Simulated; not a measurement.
# Ta3Cr: magnetic order and moments, part 2 of 2

Aim, for Ta3Cr: relax the cell, then find which magnetic order is lowest.

DFT PBE, scalar-relativistic, plane waves, PAW for the base; runs at other levels say so in their headings and inputs. The steps go on from the part before. Steps at another level of theory say so in their titles or inputs.

## 5. Magnetic start: antiferromagnetic, doubled cell, propagation vector (0, 0, 1/2)

Contents of input.yaml:

```yaml
crystal:
  lattice:
    - [0.0, 3.2160077037, 3.2160077037]
    - [3.2160077037, 0.0, 3.2160077037]
    - [6.4320154074, 6.4320154074, 0.0]
  atoms:
    - { symbol: Ta, position: [0.25, 0.25, 0.125] }
    - { symbol: Ta, position: [0.75, 0.75, 0.375] }
    - { symbol: Ta, position: [0.5, 0.5, 0.25] }
    - { symbol: Cr, position: [0.0, 0.0, 1.0], spin: 3.0 }
    - { symbol: Ta, position: [0.25, 0.25, 0.625] }
    - { symbol: Ta, position: [0.75, 0.75, 0.875] }
    - { symbol: Ta, position: [0.5, 0.5, 0.75] }
    - { symbol: Cr, position: [0.0, 0.0, 0.5], spin: -3.0 }
basis:
  ecutwfc: 420
kpoints:
  mp_grid: { grid: [12, 12, 6] }
hamiltonian:
  xc: pbe
scf:
  occupations: { method: gaussian, width: 0.1 }
  lower_state_search: "off"
output:
  forces: true
  stress: true
  eigenvalues: true
  populations: true
magnetization:
  spin_polarized: true
```

Command:

```
$ dft run input.yaml --threads 1 --pin off --max-ram 2560MiB --backend cpu --events-out ev --progress --plain --runs-dir out
```

Log, cut to the lines that bear on the results:

```text
Warning: RAYON_NUM_THREADS=1 ignored (pool sized by the plan → 1); use --threads N
[...]
Pseudopotentials: kind: paw
Pseudopotential: Ta, paw, valence charge 13, recommended cutoff 420 eV (normal), Ta.paw
Pseudopotential: Cr, paw, valence charge 14, recommended cutoff 420 eV (normal), Cr.paw
Functional definition: PBE
[...]
Crystal: 8 atoms, lattice volume = 133.049 Å³
Basis set: ecut = 420 eV, 2599 PW (Γ), exchange–correlation on 64×64×128 points (8 copies of the dense FFT grid, shifted against one another)
Bands: 68, of which v1, the nominal top of the filled ones, is band 53 counted from 1 (52 counted from 0)
Symmetry: 12 space group operations
Space group: R-3m (ITA 166), of the structure as read, at distance tolerance 5.1e-5 Å
Magnetic group: BNS 166.102 (UNI 1332), of the structure as read, at distance tolerance 5.1e-5 Å
k-points: 98 of 864
[...]
Starting moments: Σ|m| = 6 μB on 2 of 8 sites
Starting magnetic order: antiferromagnet; a translation exchanges its spin sublattices: spin-degenerate at every k-point
[...]
WARN: the starting moments were not kept: the SCF closed with an absolute magnetisation of 3.3e-5 μB, where they sum to 6 μB in size (2 sites). That is at most 0.1 of that sum. Measured as dr2_m measures the in/out step, that magnetisation stands 2.0e-10 eV from none, at or under the [...]
Fermi energy:    18.382279 eV
[...]
--- Forces (eV/Å), atoms counted from 1 ---
  atom   1  Ta     0.00000020     0.00000020    -0.00000020
  atom   2  Ta    -0.00000020    -0.00000020     0.00000020
  atom   3  Ta    -0.00000000    -0.00000000     0.00000000
  atom   4  Cr     0.00000000     0.00000000    -0.00000000
  atom   5  Ta     0.00000020     0.00000020    -0.00000020
  atom   6  Ta    -0.00000020    -0.00000020     0.00000020
  atom   7  Ta     0.00000000     0.00000000    -0.00000000
  atom   8  Cr    -0.00000000     0.00000000    -0.00000000
[...]
--- Stress (GPa, compression-positive) ---
       -0.026088      -0.000002       0.000002
       -0.000002      -0.026088       0.000002
        0.000002       0.000002      -0.026088
  P = ⅓ Tr σ = -0.0261 GPa (-0.261 kbar)
--- Band table (eV; the first three rows and the last of 196) ---
[...]
--- Löwdin populations: 8 sites ---
  site symbol       q [e]    m [muB]
     0     Ta     12.8536     0.0000
     1     Ta     12.8536    -0.0000
     2     Ta     13.0173     0.0000
     3     Cr     13.9299     0.0000
     4     Ta     12.8536    -0.0000
     5     Ta     12.8536     0.0000
     6     Ta     13.0173     0.0000
     7     Cr     13.9299    -0.0000
  spilling = 0.006522 (of n_electrons = 106.000000)
```

Wall time 4.7 min (1 thread of Intel Xeon at 2.50GHz (Skylake/Cascade Lake), shared host); peak memory 1.1 GiB.

Read-out: -8293.5445 eV/atom at zero smearing, pressure -0.03 GPa and no gap on the mesh. The moments have vanished. The log warns that the starting moments were lost.

## 6. Which state is lowest

All runs keep the base geometry. A propagation vector, in units of the reciprocal vectors, doubles the cell. Energies are extrapolated to zero smearing. Site moments are spin moments in atom-centred spheres that scale with the neighbour distance.

```tsv
start	ends	energy above the lowest (meV/atom)	site moments (μB)	gap on the mesh (eV)	pressure (GPa)	CPU time
no spin	non-magnetic (imposed)	0.00	none	metal	0.0	60 s
large parallel starting moments	non-magnetic	0.00	none over 0.05	metal	0.0	66 s
antiferromagnetic, doubled cell, propagation vector (0, 0, 1/2)	non-magnetic	0.00	none over 0.05	metal	0.0	4 min
```

## 7. Start: no spin polarisation, with r2SCAN

Contents of input.yaml:

```yaml
crystal:
  lattice:
    - [0.0, 3.2160077037, 3.2160077037]
    - [3.2160077037, 0.0, 3.2160077037]
    - [3.2160077037, 3.2160077037, 0.0]
  atoms:
    - { symbol: Ta, position: [0.25, 0.25, 0.25] }
    - { symbol: Ta, position: [0.75, 0.75, 0.75] }
    - { symbol: Ta, position: [0.5, 0.5, 0.5] }
    - { symbol: Cr, position: [0.0, 0.0, 0.0] }
basis:
  ecutwfc: 500
kpoints:
  mp_grid: { grid: [12, 12, 12] }
hamiltonian:
  xc: r2scan
scf:
  occupations: { method: gaussian, width: 0.1 }
  lower_state_search: "off"
output:
  forces: true
  stress: true
  eigenvalues: true
```

Command:

```
$ dft run input.yaml --threads 1 --pin off --max-ram 2560MiB --backend cpu --events-out ev --progress --plain --runs-dir out
```

Log, cut to the lines that bear on the results:

```text
Warning: RAYON_NUM_THREADS=1 ignored (pool sized by the plan → 1); use --threads N
[...]
[... 1 set-up line as earlier in the session ...]
Pseudopotential: Ta, paw, valence charge 13, recommended cutoff 500 eV (meta_gga), Ta.paw
Pseudopotential: Cr, paw, valence charge 14, recommended cutoff 500 eV (meta_gga), Cr.paw
Functional definition: r2SCAN
[...]
Crystal: 4 atoms, lattice volume = 66.524 Å³
Basis set: ecut = 500 eV, 1687 PW (Γ), exchange–correlation on 144×144×144 points (64 copies of the dense FFT grid, shifted against one another)
Bands: 32, of which v1, the nominal top of the filled ones, is band 27 counted from 1 (26 counted from 0)
[... 2 set-up lines as earlier in the session ...]
k-points: 72 of 1728
[...]
SCF iter   1: F=-33214.348717 eV  HF=-33215.031529 eV  |F-HF|=6.83e-1  |Δ(HF+E_count)|=         —  Δρ=2.78e-2  dr2=7.56e-1  dr2_τ=9.95e-2  ethr=1.77e-3  ⟨swp⟩=4.4  Hψ=8625  notcnv=0
[...]
SCF iter   9: F=-33215.042944 eV  HF=-33215.042944 eV  |F-HF|=1.87e-9  |Δ(HF+E_count)|=   5.14e-8  Δρ=2.80e-6  dr2=3.18e-9  dr2_τ=1.24e-10  ethr=1.89e-10  ⟨swp⟩=5.7  Hψ=8407  notcnv=0
[...]
SCF converged after 9 iterations
Free energy (F): -33215.042944 eV
[...]
E sigma→0 (E₀):  -33215.032081 eV
Entropy (-TS):   -0.021726 eV (-5.431 meV/atom)
Fermi energy:    18.229179 eV
[...]
--- Forces (eV/Å), atoms counted from 1 ---
  atom   1  Ta    -0.00000000     0.00000000     0.00000000
  atom   2  Ta     0.00000000     0.00000000     0.00000000
  atom   3  Ta     0.00000000    -0.00000000     0.00000000
  atom   4  Cr    -0.00000000     0.00000000    -0.00000000
[...]
--- Stress (GPa, compression-positive) ---
       -3.281504      -0.000000      -0.000000
       -0.000000      -3.281504       0.000000
        0.000000       0.000000      -3.281504
  P = ⅓ Tr σ = -3.2815 GPa (-32.815 kbar)
--- Band table (eV; the first three rows and the last of 72) ---
[...]
```

Wall time 40 s (1 thread of Intel Xeon at 2.50GHz (Skylake/Cascade Lake), shared host); peak memory 0.66 GiB.

This run gives -8303.7580 eV/atom at zero smearing, pressure -3.28 GPa and no gap on the mesh.

## 8. Magnetic start with r2SCAN: large parallel starting moments

Edit input.yaml of step 7 so:

```diff
@@ -9,3 +9,3 @@
     - { symbol: Ta, position: [0.5, 0.5, 0.5] }
-    - { symbol: Cr, position: [0.0, 0.0, 0.0] }
+    - { symbol: Cr, position: [0.0, 0.0, 0.0], spin: 4.5 }
 basis:
@@ -23 +23,4 @@
   eigenvalues: true
+  populations: true
+magnetization:
+  spin_polarized: true
```

Command:

```
$ dft run input.yaml --threads 1 --pin off --max-ram 2560MiB --backend cpu --events-out ev --progress --plain --runs-dir out
```

Log, cut to the lines that bear on the results:

```text
Warning: RAYON_NUM_THREADS=1 ignored (pool sized by the plan → 1); use --threads N
[...]
[... 4 set-up lines as earlier in the session ...]
[...]
Crystal: 4 atoms, lattice volume = 66.524 Å³
Basis set: ecut = 500 eV, 1687 PW (Γ), exchange–correlation on 144×144×144 points (64 copies of the dense FFT grid, shifted against one another)
Bands: 35, of which v1, the nominal top of the filled ones, is band 27 counted from 1 (26 counted from 0)
[... 2 set-up lines as earlier in the session ...]
Magnetic group: BNS 225.116 (UNI 1618), of the structure as read, at distance tolerance 4.1e-5 Å
k-points: 72 of 1728
[...]
Starting moments: Σ|m| = 4.5 μB on 1 of 4 sites
[...]
Free energy (F): -33215.043955 eV
[...]
E sigma→0 (E₀):  -33215.032564 eV
Entropy (-TS):   -0.022781 eV (-5.695 meV/atom)
Fermi energy:    18.253925 eV
[...]
--- Forces (eV/Å), atoms counted from 1 ---
  atom   1  Ta    -0.00000000     0.00000000     0.00000000
  atom   2  Ta    -0.00000000     0.00000000    -0.00000000
  atom   3  Ta     0.00000000    -0.00000000    -0.00000000
  atom   4  Cr    -0.00000000    -0.00000000    -0.00000000
[...]
--- Stress (GPa, compression-positive) ---
       -2.721513      -0.000000      -0.000000
       -0.000000      -2.721513       0.000000
        0.000000      -0.000000      -2.721513
  P = ⅓ Tr σ = -2.7215 GPa (-27.215 kbar)
--- Band table (eV; the first three rows and the last of 144) ---
[...]
--- Löwdin populations: 4 sites ---
  site symbol       q [e]    m [muB]
     0     Ta     12.8452    -0.1221
     1     Ta     12.8452    -0.1221
     2     Ta     13.0211    -0.0298
     3     Cr     13.8966     0.7713
  spilling = 0.007394 (of n_electrons = 53.000000)
```

It took 4 min on 1 thread of Intel Xeon at 2.50GHz (Skylake/Cascade Lake), shared host; peak memory 0.8 GiB.

Read-out: -8303.7581 eV/atom at zero smearing, pressure -2.72 GPa and no gap on the mesh. Site moments in spheres: Ta -0.08 (×2), Cr +0.71 μB; cell moment 0.49 μB. The log warns that the state wasn't tested for a lower one.

## 9. The magnetic starts in order of energy with r2SCAN

All runs keep the base geometry. Energies are extrapolated to zero smearing. The moments by site are integrated in spheres around the atoms, sized by the neighbour distance.

```tsv
start	ends	energy above the lowest (meV/atom)	site moments (μB)	gap on the mesh (eV)	pressure (GPa)	CPU time
large parallel starting moments	ferromagnetic	0.00	Ta -0.08 (×2), Cr +0.71	metal	-2.7	3.8 min
no spin	non-magnetic (imposed)	0.12	none	metal	-3.3	37 s
```

## 10. Results

The summary covers parts 1 to 2. Changes of volume or cell count from the first structure of part 1.

| quantity | value |
| --- | --- |
| relaxed cell (conventional) | a = 6.432 Å, b = 6.432 Å, c = 6.432 Å, α = 90.00°, β = 90.00°, γ = 90.00° |
| space group (0.01 Å) | Fm-3m (No. 225) |
| volume | 16.63 Å³/atom |
| formation energy (elements from runs with the same settings, not shown) | +0.08 eV/atom |
| magnetic state | non-magnetic from all starts in the table |
| lowest state with r2SCAN | ferromagnetic; moments Ta -0.08 (×2), Cr +0.71 μB; metal |

The cell grew by 0.7 % in volume on relaxing. All starts in the table end without moments: as far as tried, the cell is non-magnetic at this level. Lowest with r2SCAN: the ferromagnetic state (site moments Ta -0.08 (×2), Cr +0.71 μB); the best non-magnetic state lies 0.12 meV/atom higher, too close to call on this mesh. The states are those that the runs reached from these starts; a lower one can exist. The magnetic state reached may not be the lowest one. The runs treat Ta without spin-orbit coupling. 
